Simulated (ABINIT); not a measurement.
# Cu (Fm-3m) in ABINIT: single point with LDA

Aim: the single point of Cu with LDA.

Program: ABINIT 10.8.3 (patched build). These are calculated values, not measurements. Logs are shortened: lines on timing, memory, paths and dates and some standing lists are left out, and cuts for length are marked. The log counts tension as positive stress, the text compression.

## Step 1: Starting point

Symmetry: Fm-3m, No. 225, cubic system. Conventional cell: a = 5.561 Å, b = 5.561 Å, c = 5.561 Å, α = 90.00°, β = 90.00°, γ = 90.00°. Cu (site symmetry -43m) has 4 Cu at 2.41 Å as nearest neighbours. Cu (site symmetry m-3m) is surrounded by 8 Cu at 2.41 Å.

The cell was built by a generator and needn't be a form met in nature.

## Step 2: Single point, LDA

Contents of run.abi:

```
pp_dirpath "./"
pseudos "Cu.hgh"

acell 7.4309540166 7.4309540166 7.4309540166
rprim
     0.0000000000     0.7071067812     0.7071067812
     0.7071067812     0.0000000000     0.7071067812
     0.7071067812     0.7071067812     0.0000000000
ntypat 1
znucl 29
natom 3
typat 1 1 1
xred
     0.2500000000     0.2500000000     0.2500000000
     0.7500000000     0.7500000000     0.7500000000
     0.5000000000     0.5000000000     0.5000000000

ecut 15.0

kptopt 1
ngkpt 6 6 6
nshiftk 1
shiftk 0.0 0.0 0.0

ixc 7

nband 6
occopt 3
tsmear 0.05 eV

nstep 100
tolvrs 1.0e-10

iomode 3
prtwf 0
prteig 0
prtebands 0
enunit 1
prtden 1
prtvha 1
prtvclmb 1
prtpot 1
prtelf 1
```

Potentials or basis: HGH LDA.

Command:

```bash
> abinit run.abi > log 2>&1
```

run.abo:

```text
.Version 10.8.3 of ABINIT
 Symmetries : space group Fm -3 m (#225); Bravais cF (face-center cubic)
================================================================================
 Values of the parameters that define the memory need of the present run
     intxc =       0    ionmov =       0      iscf =       7    lmnmax =       6
     lnmax =       6     mgfft =      27  mpssoang =       3    mqgrid =    3001
     natom =       3  nloc_mem =       1    nspden =       1   nspinor =       1
    nsppol =       1      nsym =      48    n1xccc =       0    ntypat =       1
    occopt =       3   xclevel =       1
       mpw =         816          nfft =       19683          nkpt =          16
================================================================================
================================================================================

--------------------------------------------------------------------------------
------------- Echo of variables that govern the present computation ------------
--------------------------------------------------------------------------------
 -outvars: echo values of preprocessed input variables --------
            acell      7.4309540166E+00  7.4309540166E+00  7.4309540166E+00 Bohr
              amu      6.35460000E+01
             ecut      1.50000000E+01 Hartree
           enunit           1
              ixc           7
         kptrlatt        6    0    0      0    6    0      0    0    6
          kptrlen      4.45857241E+01
            natom           3
            nband           6
            ngfft          27      27      27
             nkpt          16
            nstep         100
             nsym          48
           ntypat           1
           occopt           3
        prtebands           0
           prteig           0
           prtelf           1
           prtpot           1
         prtvclmb           1
           prtvha           1
            prtwf           0
            rprim      0.0000000000E+00  7.0710678120E-01  7.0710678120E-01
                       7.0710678120E-01  0.0000000000E+00  7.0710678120E-01
                       7.0710678120E-01  7.0710678120E-01  0.0000000000E+00
          spgroup         225
           tolvrs      1.00000000E-10
           tsmear      1.83746611E-03 Hartree
            typat      1  1  1
           xangst      1.3902749991E+00  1.3902749991E+00  1.3902749991E+00
                       4.1708249972E+00  4.1708249972E+00  4.1708249972E+00
                       2.7805499982E+00  2.7805499982E+00  2.7805499982E+00
            xcart      2.6272389880E+00  2.6272389880E+00  2.6272389880E+00
                       7.8817169639E+00  7.8817169639E+00  7.8817169639E+00
                       5.2544779759E+00  5.2544779759E+00  5.2544779759E+00
             xred      2.5000000000E-01  2.5000000000E-01  2.5000000000E-01
                       7.5000000000E-01  7.5000000000E-01  7.5000000000E-01
                       5.0000000000E-01  5.0000000000E-01  5.0000000000E-01
            znucl       29.00000

================================================================================

 chkinp: Checking input parameters for consistency.

================================================================================
== DATASET  1 ==================================================================

--- !DatasetInfo
iteration_state: {dtset: 1, }
dimensions: {natom: 3, nkpt: 16, mband: 6, nsppol: 1, nspinor: 1, nspden: 1, mpw: 816, }
cutoff_energies: {ecut:  15.0, pawecutdg:  -1.0, }
electrons: {nelect:   3.00000000E+00, charge:   0.00000000E+00, occopt:   3.00000000E+00, tsmear:   1.83746611E-03, }
meta: {optdriver: 0, ionmov: 0, optcell: 0, iscf: 7, paral_kgb: 0, }
...

 Exchange-correlation functional for the present dataset will be:
  LDA: Perdew-Wang 92 LSD fit to Ceperley-Alder data - ixc=7
  J.P.Perdew and Y.Wang, PRB 45, 13244 (1992)

 Real(R)+Recip(G) space primitive vectors, cartesian coordinates (Bohr,Bohr^-1):
 R(1)=  0.0000000  5.2544780  5.2544780  G(1)= -0.0951569  0.0951569  0.0951569
 R(2)=  5.2544780  0.0000000  5.2544780  G(2)=  0.0951569 -0.0951569  0.0951569
 R(3)=  5.2544780  5.2544780  0.0000000  G(3)=  0.0951569  0.0951569 -0.0951569
 Unit cell volume ucvol=  2.9014743E+02 bohr^3
 Angles (23,13,12)=  6.00000000E+01  6.00000000E+01  6.00000000E+01 degrees

 getcut: wavevector=  0.0000  0.0000  0.0000  ngfft=  27  27  27
         ecut(hartree)=     15.000   => boxcut(ratio)=   2.00983

--- Pseudopotential description ------------------------------------------------
- pspini: atom type   1  psp file is ./Cu.hgh
    3    1    2    0      2001   0.00000      pspcod,pspxc,lmax,lloc,mmax,r2well

 pspatm : COMMENT -
  the projectors are not normalized,
  so that the KB energies are not consistent with
  definition in PRB44, 8503 (1991).
  However, this does not influence the results obtained hereafter.

   1.90229718E+01                                ecore*ucvol(ha*bohr**3)
--------------------------------------------------------------------------------

================================================================================

--- !BeginCycle
iteration_state: {dtset: 1, }
solver: {iscf: 7, nstep: 100, nline: 4, wfoptalg: 0, }
tolerances: {tolvrs: 1.00E-10, }
...

     iter   Etot(hartree)      deltaE(h)  residm     vres2
 ETOT  1  -1.4228017346622    -1.423E+00 9.760E-03 7.608E+00
 ETOT  2  -1.4246507742641    -1.849E-03 5.333E-05 3.928E-01
 ETOT  3  -1.4246655486865    -1.477E-05 2.014E-05 8.176E-03
 ETOT  4  -1.4246665554575    -1.007E-06 8.719E-05 3.321E-04
 ETOT  5  -1.4246666046711    -4.921E-08 1.186E-05 5.854E-06
 ETOT  6  -1.4246666053613    -6.902E-10 4.303E-05 2.883E-08
 ETOT  7  -1.4246666053633    -2.089E-12 4.625E-06 9.540E-10
 ETOT  8  -1.4246666053635    -1.192E-13 1.600E-05 2.278E-11

 At SCF step    8       vres2   =  2.28E-11 < tolvrs=  1.00E-10 =>converged.

 Compute ELF
--------------------------------------------------------------------------------

 Compute kinetic energy density

 Compute gradient of the electron density
 Electron Localization Function (ELF) [min:0;max:1]
)     Maximum=    7.5994E-01  at reduced coord.    0.4074    0.4074    0.8148
)     Minimum=    1.0180E-08  at reduced coord.    0.5185    0.4815    0.4815
   Integrated=    1.4144E+02

--------------------------------------------------------------------------------
 End of ELF section

 Cartesian components of stress tensor (hartree/bohr^3)
  sigma(1 1)=  1.64712268E-03  sigma(3 2)=  0.00000000E+00
  sigma(2 2)=  1.64712268E-03  sigma(3 1)=  0.00000000E+00
  sigma(3 3)=  1.64712268E-03  sigma(2 1)=  0.00000000E+00

--- !ResultsGS
iteration_state: {dtset: 1, }
comment   : Summary of ground state results
lattice_vectors:
- [  0.0000000,   5.2544780,   5.2544780, ]
- [  5.2544780,   0.0000000,   5.2544780, ]
- [  5.2544780,   5.2544780,   0.0000000, ]
lattice_lengths: [   7.43095,    7.43095,    7.43095, ]
lattice_angles: [ 60.000,  60.000,  60.000, ] # degrees, (23, 13, 12)
lattice_volume:   2.9014743E+02
convergence: {deltae: -1.192E-13, res2:  2.278E-11, residm:  1.600E-05, diffor: null, }
etotal    :  -1.42466661E+00
entropy   :   0.00000000E+00
fermie    :  -1.56616901E-01
cartesian_stress_tensor: # hartree/bohr^3
- [  1.64712268E-03,   0.00000000E+00,   0.00000000E+00, ]
- [  0.00000000E+00,   1.64712268E-03,   0.00000000E+00, ]
- [  0.00000000E+00,   0.00000000E+00,   1.64712268E-03, ]
pressure_GPa:  -4.8460E+01
xred      :
- [  2.5000E-01,   2.5000E-01,   2.5000E-01, Cu]
- [  7.5000E-01,   7.5000E-01,   7.5000E-01, Cu]
- [  5.0000E-01,   5.0000E-01,   5.0000E-01, Cu]
cartesian_forces: # hartree/bohr
- [ -0.00000000E+00,  -0.00000000E+00,  -0.00000000E+00, ]
- [ -0.00000000E+00,  -0.00000000E+00,  -0.00000000E+00, ]
- [ -0.00000000E+00,  -0.00000000E+00,  -0.00000000E+00, ]
force_length_stats: {min:   0.00000000E+00, max:   0.00000000E+00, mean:   0.00000000E+00, }
...

 Integrated electronic density in atomic spheres:
 ------------------------------------------------
 Atom  Sphere_radius  Integrated_density
    1        2.00000          0.30996552
    2        2.00000          0.30996552
    3        2.00000          0.38319602
================================================================================

 ----iterations are completed or convergence reached----

 Mean square residual over all n,k,spin=   16.795E-08; max=  15.998E-06
 reduced coordinates (array xred) for    3 atoms
       0.250000000000      0.250000000000      0.250000000000
       0.750000000000      0.750000000000      0.750000000000
       0.500000000000      0.500000000000      0.500000000000
 rms dE/dt=  0.0000E+00; max dE/dt=  0.0000E+00; dE/dt below (all hartree)
    1       0.000000000000      0.000000000000      0.000000000000
    2       0.000000000000      0.000000000000      0.000000000000
    3       0.000000000000      0.000000000000      0.000000000000

 cartesian coordinates (angstrom) at end:
    1      1.39027499908197     1.39027499908197     1.39027499908197
    2      4.17082499724591     4.17082499724591     4.17082499724591
    3      2.78054999816394     2.78054999816394     2.78054999816394

 cartesian forces (hartree/bohr) at end:
    1     -0.00000000000000    -0.00000000000000    -0.00000000000000
    2     -0.00000000000000    -0.00000000000000    -0.00000000000000
    3     -0.00000000000000    -0.00000000000000    -0.00000000000000
 frms,max,avg= 0.0000000E+00 0.0000000E+00   0.000E+00  0.000E+00  0.000E+00 h/b

 cartesian forces (eV/Angstrom) at end:
    1     -0.00000000000000    -0.00000000000000    -0.00000000000000
    2     -0.00000000000000    -0.00000000000000    -0.00000000000000
    3     -0.00000000000000    -0.00000000000000    -0.00000000000000
 frms,max,avg= 0.0000000E+00 0.0000000E+00   0.000E+00  0.000E+00  0.000E+00 e/A
 length scales=  7.430954016600  7.430954016600  7.430954016600 bohr
              =  3.932291518185  3.932291518185  3.932291518185 angstroms
 Fermi (or HOMO) energy (eV) =  -4.26176   Average Vxc (eV)=  -6.91462
 Eigenvalues (   eV  ) for nkpt=  16  k points:
 kpt#   1, nband=  6, wtk=  0.00463, kpt=  0.0000  0.0000  0.0000 (reduced coord)
 -10.08536    4.37820    4.37820    4.37820    4.79375    4.79375
 prteigrs : prtvol=0 or 1, do not print more k-points.

--- !EnergyTerms
iteration_state     : {dtset: 1, }
comment             : Components of total free energy in Hartree
kinetic             :  5.79616505686187E-01
hartree             :  1.11684500317696E-02
xc                  : -6.11372573108867E-01
Ewald energy        : -9.10737277797091E-01
psp_core            :  6.55631243279344E-02
local_psp           :  2.92876177765876E-02
non_local_psp       : -5.88039244949590E-01
internal            : -1.42451339803307E+00
'-kT*entropy'       : -1.53207330399069E-04
total_energy        : -1.42466660536347E+00
total_energy_eV     : -3.87671532702959E+01
band_energy         : -7.52298276576794E-01
...

 Cartesian components of stress tensor (hartree/bohr^3)
  sigma(1 1)=  1.64712268E-03  sigma(3 2)=  0.00000000E+00
  sigma(2 2)=  1.64712268E-03  sigma(3 1)=  0.00000000E+00
  sigma(3 3)=  1.64712268E-03  sigma(2 1)=  0.00000000E+00

-Cartesian components of stress tensor (GPa)         [Pressure= -4.8460E+01 GPa]
- sigma(1 1)=  4.84600222E+01  sigma(3 2)=  0.00000000E+00
- sigma(2 2)=  4.84600222E+01  sigma(3 1)=  0.00000000E+00
- sigma(3 3)=  4.84600222E+01  sigma(2 1)=  0.00000000E+00

== END DATASET(S) ==============================================================
================================================================================

 -outvars: echo values of variables after computation  --------
            acell      7.4309540166E+00  7.4309540166E+00  7.4309540166E+00 Bohr
           etotal     -1.4246666054E+00
            fcart     -0.0000000000E+00 -0.0000000000E+00 -0.0000000000E+00
                      -0.0000000000E+00 -0.0000000000E+00 -0.0000000000E+00
                      -0.0000000000E+00 -0.0000000000E+00 -0.0000000000E+00
            rprim      0.0000000000E+00  7.0710678120E-01  7.0710678120E-01
                       7.0710678120E-01  0.0000000000E+00  7.0710678120E-01
                       7.0710678120E-01  7.0710678120E-01  0.0000000000E+00
           strten      1.6471226760E-03  1.6471226760E-03  1.6471226760E-03
                       0.0000000000E+00  0.0000000000E+00  0.0000000000E+00
           xangst      1.3902749991E+00  1.3902749991E+00  1.3902749991E+00
                       4.1708249972E+00  4.1708249972E+00  4.1708249972E+00
                       2.7805499982E+00  2.7805499982E+00  2.7805499982E+00
             xred      2.5000000000E-01  2.5000000000E-01  2.5000000000E-01
                       7.5000000000E-01  7.5000000000E-01  7.5000000000E-01
                       5.0000000000E-01  5.0000000000E-01  5.0000000000E-01
 Calculation completed.
```

Wall time 1.8 s (1 thread of Arm Neoverse V1, shared host); peak memory 0.06 GiB.

Results:

| Quantity | Value |
| --- | --- |
| Free energy | -38.7672 eV |
| Pressure | -48.5 GPa |
| Band gap on the k mesh | none (metal or under the smearing width) |
| Valence electrons inside the program's atomic spheres | Cu 0.31, 0.38 (radii [1.0584] Å) |

Caveat: the pressure on the cell as given is tens of GPa; HGH potentials are hard and often keep d shells in the core, so these values are rough.
